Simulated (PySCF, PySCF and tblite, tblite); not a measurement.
**C8H11N: conformers and averaged spectra**

Aim: find the conformers of C8H11N (`CNCc1ccccc1`), weigh them, and average their properties.

Programs: PySCF 2.14.0 with density-fitted response routines of our own, and tblite 0.8.0. All values are computed, except where a source is named. Atoms count from 0 throughout.

## (1) The molecule as given

20 atoms, charge 0, multiplicity 1; geometry from: MMFF94s geometry.

Bonds of the start (Å): C0–H10 1.10, C0–H11 1.09, C0–H9 1.09, C0–N1 1.47, C2–C3 1.51, C2–H13 1.10, C2–H14 1.08, C3–C4 1.41, C3–C8 1.39, C4–C5 1.40, C4–H15 1.08, C5–C6 1.39, C5–H16 1.08, C6–C7 1.39, C6–H17 1.09, C7–C8 1.40, C7–H18 1.09, C8–H19 1.09, N1–C2 1.45, N1–H12 1.03.

## (2) GFN2-xTB relaxation, conformer 1

Job settings and geometry (Å):

```
{"job": {"xc": "GFN2-xTB", "basis": "xTB", "kind": "relax"}, "charge": 0, "multiplicity": 1}
C      2.604500    -0.189600     0.720400
N      2.153300     0.800900    -0.269300
C      1.173600     0.254200    -1.186900
C     -0.202800     0.076900    -0.582500
C     -0.660400    -1.211500    -0.218700
C     -1.923300    -1.380000     0.349900
C     -2.731400    -0.270200     0.586800
C     -2.282300     1.008100     0.255300
C     -1.024800     1.171900    -0.326100
H      3.384900     0.247500     1.341700
H      1.783700    -0.490300     1.391500
H      3.007500    -1.079000     0.237700
H      1.752100     1.599300     0.235000
H      1.069600     0.957700    -2.031600
H      1.518300    -0.668700    -1.638000
H     -0.036500    -2.080800    -0.390000
H     -2.262800    -2.371600     0.621600
H     -3.713500    -0.411900     1.040800
H     -2.923700     1.869200     0.442200
H     -0.691400     2.178500    -0.582900
```

The run is started by

```
> OMP_NUM_THREADS=1 python ens_run.py task.json out
```

One launch serves the whole session.

The program printed:

```text
step      E/eV     max force
  0    -697.46613    1.134
  1    -697.51113    0.361
  2    -697.52903    0.292
  3    -697.54488    0.226
  4    -697.54827    0.124
  5    -697.55115    0.120
  6    -697.55319    0.147
  7    -697.55476    0.087
  8    -697.55556    0.062
  9    -697.55601    0.045
 10    -697.55633    0.047
 11    -697.55660    0.040
 12    -697.55660    0.040
 13    -697.55672    0.032
 14    -697.55688    0.026
 15    -697.55696    0.027
 16    -697.55720    0.033
 17    -697.55740    0.035
 18    -697.55760    0.039
 19    -697.55782    0.046
 20    -697.55808    0.045
 21    -697.55838    0.038
 22    -697.55867    0.044
 23    -697.55898    0.041
 24    -697.55931    0.044
 25    -697.55961    0.044
 26    -697.55983    0.035
 27    -697.55999    0.032
 28    -697.56019    0.034
 29    -697.56050    0.048
 30    -697.56092    0.051
 31    -697.56136    0.054
 32    -697.56173    0.046
 33    -697.56199    0.043
 34    -697.56219    0.035
 35    -697.56237    0.030
 36    -697.56253    0.027
 37    -697.56270    0.030
 38    -697.56287    0.032
 39    -697.56303    0.027
 40    -697.56316    0.028
 41    -697.56328    0.025
 42    -697.56339    0.029
 43    -697.56350    0.022
 44    -697.56358    0.019
 45    -697.56365    0.016
 46    -697.56370    0.013
 47    -697.56374    0.014
 48    -697.56378    0.013
 49    -697.56383    0.015
 50    -697.56388    0.014
 51    -697.56392    0.015
 52    -697.56395    0.014
 53    -697.56399    0.015
 54    -697.56403    0.017
 55    -697.56407    0.018
 56    -697.56410    0.014
 57    -697.56412    0.011
 58    -697.56413    0.010
 59    -697.56415    0.011
 60    -697.56417    0.012
 61    -697.56418    0.011
 62    -697.56420    0.007
 63    -697.56421    0.007
 64    -697.56422    0.009
 65    -697.56423    0.009
 66    -697.56424    0.008
 67    -697.56425    0.008
 68    -697.56426    0.009
 69    -697.56427    0.009
 70    -697.56428    0.008
 71    -697.56428    0.006
 72    -697.56429    0.005
 73    -697.56429    0.005
 74    -697.56429    0.004
```

Gain 0.098 eV; displacement 0.10 Å root mean square.

GFN2-xTB relaxation, conformer 2:

Job settings and geometry (Å):

```
{"job": {"xc": "GFN2-xTB", "basis": "xTB", "kind": "relax"}, "charge": 0, "multiplicity": 1}
C     -3.314900     0.242100     0.097400
N     -1.920200     0.290900     0.450800
C     -1.077500    -0.336200    -0.570300
C      0.379600    -0.205000    -0.242600
C      1.228000     0.603000    -0.986800
C      2.579300     0.709600    -0.676700
C      3.104500     0.006900     0.405600
C      2.275500    -0.802600     1.180000
C      0.919900    -0.917500     0.857900
H     -3.676100    -0.787400    -0.015200
H     -3.921400     0.702300     0.892200
H     -3.521400     0.793400    -0.825700
H     -1.624100     1.256100     0.588800
H     -1.328500    -1.397600    -0.680200
H     -1.280600     0.146300    -1.544600
H      0.837900     1.166100    -1.829000
H      3.235900     1.348500    -1.266400
H      4.156800     0.082400     0.658700
H      2.670000    -1.351000     2.030700
H      0.272300    -1.539600     1.472600
```

The program printed:

```text
step      E/eV     max force
  0    -697.42737    1.261
  1    -697.46713    0.424
  2    -697.48364    0.262
  3    -697.49551    0.221
  4    -697.49853    0.121
  5    -697.50100    0.132
  6    -697.50271    0.134
  7    -697.50439    0.106
  8    -697.50550    0.068
  9    -697.50617    0.063
 10    -697.50659    0.044
 11    -697.50693    0.041
 12    -697.50721    0.039
 13    -697.50721    0.039
 14    -697.50732    0.026
 15    -697.50748    0.028
 16    -697.50755    0.028
 17    -697.50781    0.035
 18    -697.50804    0.034
 19    -697.50823    0.032
 20    -697.50840    0.038
 21    -697.50859    0.042
 22    -697.50881    0.039
 23    -697.50901    0.032
 24    -697.50920    0.040
 25    -697.50937    0.039
 26    -697.50952    0.033
 27    -697.50964    0.028
 28    -697.50973    0.028
 29    -697.50982    0.028
 30    -697.50992    0.029
 31    -697.51006    0.032
 32    -697.51022    0.033
 33    -697.51041    0.045
 34    -697.51060    0.044
 35    -697.51077    0.026
 36    -697.51090    0.034
 37    -697.51100    0.037
 38    -697.51110    0.031
 39    -697.51118    0.022
 40    -697.51125    0.020
 41    -697.51131    0.021
 42    -697.51136    0.022
 43    -697.51140    0.018
 44    -697.51144    0.014
 45    -697.51147    0.017
 46    -697.51150    0.018
 47    -697.51154    0.017
 48    -697.51157    0.014
 49    -697.51160    0.013
 50    -697.51162    0.013
 51    -697.51165    0.014
 52    -697.51167    0.014
 53    -697.51169    0.012
 54    -697.51172    0.011
 55    -697.51174    0.012
 56    -697.51176    0.010
 57    -697.51178    0.008
 58    -697.51180    0.007
 59    -697.51181    0.008
 60    -697.51182    0.011
 61    -697.51185    0.016
 62    -697.51188    0.018
 63    -697.51192    0.016
 64    -697.51196    0.016
 65    -697.51202    0.020
 66    -697.51209    0.020
 67    -697.51217    0.020
 68    -697.51225    0.018
 69    -697.51232    0.018
 70    -697.51239    0.018
 71    -697.51246    0.021
 72    -697.51256    0.027
 73    -697.51268    0.029
 74    -697.51280    0.028
 75    -697.51291    0.025
 76    -697.51300    0.017
 77    -697.51308    0.018
 78    -697.51315    0.022
 79    -697.51323    0.018
 80    -697.51329    0.020
 81    -697.51336    0.018
 82    -697.51345    0.020
 83    -697.51354    0.021
 84    -697.51364    0.033
 85    -697.51376    0.036
 86    -697.51394    0.039
 87    -697.51427    0.043
 88    -697.51448    0.039
 89    -697.51467    0.033
 90    -697.51481    0.031
 91    -697.51497    0.027
 92    -697.51516    0.039
 93    -697.51532    0.043
 94    -697.51548    0.036
 95    -697.51568    0.034
 96    -697.51613    0.040
 97    -697.51646    0.049
 98    -697.51703    0.054
 99    -697.51744    0.048
100    -697.51771    0.056
101    -697.51786    0.060
102    -697.51804    0.036
103    -697.51817    0.022
104    -697.51825    0.023
105    -697.51833    0.020
106    -697.51838    0.015
107    -697.51843    0.012
108    -697.51847    0.012
109    -697.51851    0.011
110    -697.51853    0.011
111    -697.51856    0.010
112    -697.51858    0.010
113    -697.51861    0.013
114    -697.51864    0.016
115    -697.51866    0.013
116    -697.51869    0.011
117    -697.51872    0.009
118    -697.51874    0.010
119    -697.51876    0.015
120    -697.51878    0.012
121    -697.51880    0.008
122    -697.51882    0.009
123    -697.51884    0.009
124    -697.51886    0.010
125    -697.51889    0.010
126    -697.51892    0.011
127    -697.51896    0.012
128    -697.51899    0.018
129    -697.51902    0.015
130    -697.51907    0.016
131    -697.51913    0.019
132    -697.51920    0.018
133    -697.51928    0.019
134    -697.51936    0.021
135    -697.51944    0.017
136    -697.51949    0.016
137    -697.51953    0.015
138    -697.51957    0.014
139    -697.51960    0.013
140    -697.51963    0.010
141    -697.51964    0.008
142    -697.51966    0.007
143    -697.51967    0.008
144    -697.51967    0.005
145    -697.51968    0.004
```

Gain 0.092 eV; displacement 0.32 Å root mean square.

## (3) GFN2-xTB relaxation, conformer 3

Job settings and geometry (Å):

```
{"job": {"xc": "GFN2-xTB", "basis": "xTB", "kind": "relax"}, "charge": 0, "multiplicity": 1}
C     -2.538200     0.577200     0.502100
N     -2.163500    -0.492900    -0.409900
C     -1.008600    -1.265200     0.119100
C      0.283500    -0.487600     0.106400
C      1.028700    -0.354600     1.301500
C      2.237000     0.339900     1.284700
C      2.723600     0.899100     0.099200
C      1.999500     0.763700    -1.071900
C      0.787000     0.062500    -1.069800
H     -2.806200     0.198200     1.501800
H     -1.764800     1.334800     0.596100
H     -3.435700     1.080700     0.103500
H     -2.952700    -1.131900    -0.495300
H     -1.241800    -1.647200     1.115000
H     -0.880600    -2.135800    -0.518500
H      0.667700    -0.778900     2.239300
H      2.812300     0.450800     2.210100
H      3.664200     1.431000     0.098700
H      2.363700     1.196500    -1.994600
H      0.219700    -0.029700    -1.988200
```

The program printed:

```text
step      E/eV     max force
  0    -697.41500    0.878
  1    -697.45934    0.483
  2    -697.47468    0.270
  3    -697.48946    0.281
  4    -697.49462    0.143
  5    -697.49791    0.137
  6    -697.50051    0.120
  7    -697.50333    0.118
  8    -697.50517    0.088
  9    -697.50617    0.081
 10    -697.50683    0.066
 11    -697.50753    0.066
 12    -697.50826    0.076
 13    -697.50890    0.061
 14    -697.50945    0.060
 15    -697.51002    0.058
 16    -697.51062    0.067
 17    -697.51114    0.059
 18    -697.51157    0.054
 19    -697.51199    0.060
 20    -697.51251    0.070
 21    -697.51312    0.067
 22    -697.51364    0.055
 23    -697.51398    0.037
 24    -697.51398    0.037
 25    -697.51411    0.035
 26    -697.51440    0.025
 27    -697.51447    0.022
 28    -697.51463    0.024
 29    -697.51473    0.028
 30    -697.51485    0.025
 31    -697.51496    0.030
 32    -697.51510    0.029
 33    -697.51526    0.032
 34    -697.51545    0.037
 35    -697.51563    0.039
 36    -697.51583    0.034
 37    -697.51606    0.040
 38    -697.51632    0.042
 39    -697.51655    0.033
 40    -697.51675    0.030
 41    -697.51695    0.031
 42    -697.51717    0.041
 43    -697.51736    0.032
 44    -697.51750    0.025
 45    -697.51762    0.026
 46    -697.51775    0.029
 47    -697.51789    0.035
 48    -697.51802    0.025
 49    -697.51811    0.017
 50    -697.51818    0.018
 51    -697.51824    0.018
 52    -697.51830    0.017
 53    -697.51836    0.019
 54    -697.51843    0.019
 55    -697.51850    0.022
 56    -697.51857    0.025
 57    -697.51863    0.018
 58    -697.51868    0.014
 59    -697.51872    0.016
 60    -697.51876    0.015
 61    -697.51879    0.011
 62    -697.51881    0.009
 63    -697.51883    0.010
 64    -697.51885    0.010
 65    -697.51887    0.008
 66    -697.51888    0.007
 67    -697.51889    0.007
 68    -697.51890    0.009
 69    -697.51892    0.011
 70    -697.51893    0.010
 71    -697.51895    0.008
 72    -697.51896    0.008
 73    -697.51898    0.010
 74    -697.51900    0.010
 75    -697.51902    0.010
 76    -697.51905    0.013
 77    -697.51909    0.015
 78    -697.51914    0.017
 79    -697.51919    0.017
 80    -697.51926    0.018
 81    -697.51933    0.022
 82    -697.51943    0.023
 83    -697.51955    0.027
 84    -697.51966    0.025
 85    -697.51972    0.019
 86    -697.51977    0.019
 87    -697.51981    0.016
 88    -697.51984    0.015
 89    -697.51987    0.014
 90    -697.51989    0.014
 91    -697.51991    0.013
 92    -697.51993    0.012
 93    -697.51995    0.013
 94    -697.51996    0.012
 95    -697.51998    0.014
 96    -697.52001    0.014
 97    -697.52004    0.016
 98    -697.52007    0.015
 99    -697.52010    0.010
100    -697.52012    0.009
101    -697.52014    0.011
102    -697.52015    0.014
103    -697.52018    0.014
104    -697.52021    0.010
105    -697.52022    0.007
106    -697.52024    0.008
107    -697.52025    0.009
108    -697.52026    0.009
109    -697.52028    0.011
110    -697.52031    0.013
111    -697.52034    0.013
112    -697.52039    0.017
113    -697.52044    0.018
114    -697.52048    0.013
115    -697.52051    0.012
116    -697.52053    0.011
117    -697.52055    0.010
118    -697.52058    0.009
119    -697.52059    0.010
120    -697.52061    0.010
121    -697.52063    0.011
122    -697.52066    0.017
123    -697.52071    0.019
124    -697.52075    0.018
125    -697.52079    0.017
126    -697.52082    0.015
127    -697.52088    0.019
128    -697.52096    0.022
129    -697.52104    0.018
130    -697.52108    0.014
131    -697.52111    0.012
132    -697.52113    0.013
133    -697.52115    0.010
134    -697.52116    0.006
135    -697.52118    0.008
136    -697.52119    0.009
137    -697.52120    0.006
138    -697.52121    0.005
139    -697.52122    0.005
140    -697.52122    0.005
141    -697.52122    0.005
142    -697.52123    0.004
```

The energy fell by 0.106 eV, and the atoms moved 0.18 Å (root mean square).

## (4) DFT optimisation, start 1: PBE0-D3(BJ)/def2-SVP

Job settings and geometry (Å):

```
{"job": {"kind": "geom", "xc": "PBE0", "basis": "def2-SVP", "d3": "d3bj", "grid": 1, "maxiter": 40}, "charge": 0, "multiplicity": 1}
C      2.471855    -0.200838     0.760586
N      2.151317     0.758791    -0.276694
C      1.161596     0.281194    -1.234664
C     -0.203193     0.066826    -0.626904
C     -0.635093    -1.199515    -0.254504
C     -1.856536    -1.370962     0.374165
C     -2.660526    -0.276292     0.640145
C     -2.239223     0.990893     0.272676
C     -1.017825     1.159799    -0.353387
H      3.220905     0.236855     1.418691
H      1.608194    -0.510442     1.367204
H      2.898619    -1.087964     0.291405
H      1.813387     1.617496     0.149755
H      1.102178     1.026915    -2.033188
H      1.540435    -0.652181    -1.659731
H     -0.012044    -2.058069    -0.462943
H     -2.180301    -2.361826     0.658516
H     -3.613448    -0.409402     1.131025
H     -2.864162     1.848836     0.474858
H     -0.691282     2.150565    -0.640047
```

The program printed:

```text
step      E/eV     max force
  0     -9946.60660   0.7288
  1     -9946.66099   0.3266
  2     -9946.66165   0.1683
  3     -9946.66324   0.0296
  4     -9946.66337   0.0416
  5     -9946.66343   0.0201
```

Run time: 95 s. Hardware: 1 thread of Arm Neoverse V1, shared host; peak memory 0.76 GiB.

Relaxing gained 0.057 eV and moved the atoms by 0.05 Å on average (rms).

## (5) DFT optimisation, start 2: PBE0-D3(BJ)/def2-SVP

Job settings and geometry (Å):

```
{"job": {"kind": "geom", "xc": "PBE0", "basis": "def2-SVP", "d3": "d3bj", "grid": 1, "maxiter": 40}, "charge": 0, "multiplicity": 1}
C     -3.317130     0.077233     0.171192
N     -1.907342     0.085514     0.494166
C     -1.060336    -0.123631    -0.667513
C      0.250802    -0.749301    -0.277385
C      1.436304    -0.364631    -0.888340
C      2.636056    -0.955062    -0.530180
C      2.663436    -1.933298     0.448239
C      1.484966    -2.320182     1.064759
C      0.286153    -1.733955     0.702413
H     -3.581822    -0.910067    -0.209610
H     -3.889676     0.264981     1.077713
H     -3.600787     0.824358    -0.587214
H     -1.658887     0.967835     0.933808
H     -1.597990    -0.805379    -1.339687
H     -0.873683     0.810628    -1.229193
H      1.421687     0.401128    -1.651713
H      3.551624    -0.647362    -1.014494
H      3.599995    -2.392122     0.729678
H      1.501397    -3.083527     1.829226
H     -0.637579    -2.027125     1.176970
```

The program printed:

```text
step      E/eV     max force
  0     -9946.57475   0.6645
  1     -9946.65799   0.3518
  2     -9946.67438   0.4757
  3     -9946.64792   0.8280
  4     -9946.68406   0.3217
  5     -9946.69179   0.2047
  6     -9946.69622   0.2472
  7     -9946.69943   0.0640
  8     -9946.70070   0.1487
  9     -9946.70034   0.2773
 10     -9946.70226   0.0464
 11     -9946.70240   0.0905
 12     -9946.70273   0.0356
 13     -9946.70286   0.0168
```

Wall time 3.6 min (1 thread of Arm Neoverse V1, shared host); peak memory 0.75 GiB.

The energy fell by 0.128 eV, and the atoms moved 0.26 Å (root mean square).

## (6) DFT optimisation, start 3: PBE0-D3(BJ)/def2-SVP

Job settings and geometry (Å):

```
{"job": {"kind": "geom", "xc": "PBE0", "basis": "def2-SVP", "d3": "d3bj", "grid": 1, "maxiter": 40}, "charge": 0, "multiplicity": 1}
C     -2.486983     0.608413     0.355457
N     -2.077490    -0.545461    -0.418693
C     -1.008938    -1.299088     0.217923
C      0.281411    -0.521611     0.193866
C      1.100007    -0.450226     1.311662
C      2.287690     0.260157     1.268554
C      2.665000     0.911196     0.107332
C      1.850557     0.847497    -1.011634
C      0.667665     0.133420    -0.969189
H     -2.830347     0.353573     1.370482
H     -1.639215     1.287734     0.443014
H     -3.292157     1.119332    -0.169377
H     -2.876797    -1.153666    -0.569494
H     -1.250609    -1.575395     1.260621
H     -0.872450    -2.224824    -0.351988
H      0.808316    -0.954590     2.222727
H      2.917184     0.308127     2.145522
H      3.590505     1.467319     0.074370
H      2.140453     1.355521    -1.920108
H      0.021049     0.083252    -1.831837
```

The program printed:

```text
step      E/eV     max force
  0     -9946.64925   0.6675
  1     -9946.70651   0.1246
  2     -9946.70831   0.1034
  3     -9946.70929   0.0361
  4     -9946.71004   0.0476
  5     -9946.71039   0.0497
  6     -9946.71048   0.0175
```

Run time: 1.8 min. Hardware: 1 thread of Arm Neoverse V1, shared host; peak memory 0.76 GiB.

Relaxing gained 0.061 eV and moved the atoms by 0.17 Å on average (rms).

## (7) Shieldings, conformer 1: WP04/pcSseg-1 in chloroform

Job settings and geometry (Å):

```
{"job": {"xc": "WP04", "basis": "pcSseg-1", "solvent": "chloroform", "kind": "nmr", "pop": true}, "charge": 0, "multiplicity": 1}
C      2.492907    -0.200724     0.764712
N      2.191612     0.734925    -0.291149
C      1.167738     0.301621    -1.221585
C     -0.202393     0.078368    -0.617349
C     -0.635987    -1.197993    -0.244904
C     -1.870260    -1.383105     0.377551
C     -2.692639    -0.288651     0.636857
C     -2.274615     0.990250     0.268200
C     -1.040604     1.168385    -0.352120
H      3.280078     0.213815     1.412478
H      1.632691    -0.480804     1.408777
H      2.890006    -1.133474     0.328947
H      1.938668     1.639060     0.102033
H      1.094772     1.055479    -2.022757
H      1.512073    -0.631737    -1.699435
H      0.003569    -2.061310    -0.451310
H     -2.192042    -2.388647     0.660019
H     -3.661168    -0.431421     1.122039
H     -2.918082     1.852532     0.460222
H     -0.721470     2.174111    -0.644261
```

The program printed:

```text
coarse grid: 16576 points
cycle   1  E = -375.0875714551  dE =  1.035e+00  |g| = 7.019e-01  |ddm| = 4.306e+00
cycle   2  E = -375.0411931200  dE =  4.638e-02  |g| = 8.389e-01  |ddm| = 1.652e+00
cycle   3  E = -375.2154564905  dE = -1.743e-01  |g| = 1.044e-01  |ddm| = 9.144e-01
cycle   4  E = -375.2174150842  dE = -1.959e-03  |g| = 3.882e-02  |ddm| = 1.173e-01
cycle   5  E = -375.2177352204  dE = -3.201e-04  |g| = 6.515e-03  |ddm| = 4.053e-02
cycle   6  E = -375.2177433566  dE = -8.136e-06  |g| = 1.817e-03  |ddm| = 6.764e-03
final grid: 159752 points
cycle   7  E = -375.2964226443  dE = -7.593e-05  |g| = 9.364e-03  |ddm| = 7.744e-02
cycle   8  E = -375.2964139785  dE =  8.666e-06  |g| = 1.108e-02  |ddm| = 2.052e-02
cycle   9  E = -375.2964455425  dE = -3.156e-05  |g| = 1.090e-03  |ddm| = 1.082e-02
cycle  10  E = -375.2964458066  dE = -2.641e-07  |g| = 4.338e-04  |ddm| = 1.259e-03
cycle  11  E = -375.2964458541  dE = -4.743e-08  |g| = 1.318e-04  |ddm| = 4.644e-04
cycle  12  E = -375.2964458583  dE = -4.276e-09  |g| = 4.355e-05  |ddm| = 1.540e-04
cycle  13  E = -375.2964458588  dE = -4.231e-10  |g| = 9.385e-06  |ddm| = 3.955e-05
converged SCF energy = -375.2964458588

GIAO shielding tensors (ppm)
atom      isotropic    diamagn.    paramagn.     s11        s22        s33       span
  0 C      136.590     246.686    -110.096    119.206    123.259    167.305     48.098
  1 N      200.236     321.349    -121.113    163.153    188.671    248.884     85.731
  2 C      115.354     246.324    -130.969     97.110    115.083    133.870     36.759
  3 C       25.438     263.322    -237.884    -73.553    -12.247    162.114    235.667
  4 C       37.087     254.572    -217.485    -70.265     30.076    151.451    221.716
  5 C       40.141     254.891    -214.750    -69.882     28.141    162.164    232.047
  6 C       40.358     254.551    -214.193    -69.661     26.708    164.027    233.687
  7 C       38.290     254.843    -216.553    -73.619     26.228    162.261    235.879
  8 C       38.298     254.068    -215.770    -69.361     28.738    155.517    224.878
  9 H       29.309      27.526       1.783     25.008     26.961     35.958     10.950
 10 H       29.588      33.404      -3.816     24.521     30.988     33.253      8.732
 11 H       29.629      29.745      -0.117     26.360     27.056     35.470      9.110
 12 H       31.108      34.530      -3.423     23.102     30.369     39.852     16.750
 13 H       27.728      30.152      -2.424     23.631     27.315     32.238      8.607
 14 H       28.440      31.598      -3.158     24.581     28.316     32.424      7.843
 15 H       24.487      34.853     -10.366     21.110     23.348     29.002      7.892
 16 H       24.356      30.566      -6.211     20.988     24.712     27.367      6.380
 17 H       24.378      29.191      -4.814     21.157     24.947     27.029      5.872
 18 H       24.264      30.163      -5.899     20.968     24.569     27.254      6.286
 19 H       24.386      34.215      -9.829     20.814     23.205     29.140      8.327
```

Run time: 34 s. Hardware: 1 thread of Arm Neoverse V1, shared host; peak memory 1.1 GiB.

Key values: HOMO -7.50 eV, LUMO -2.31 eV; dipole 0.99 D.

(Continued in part 2 of 3.)
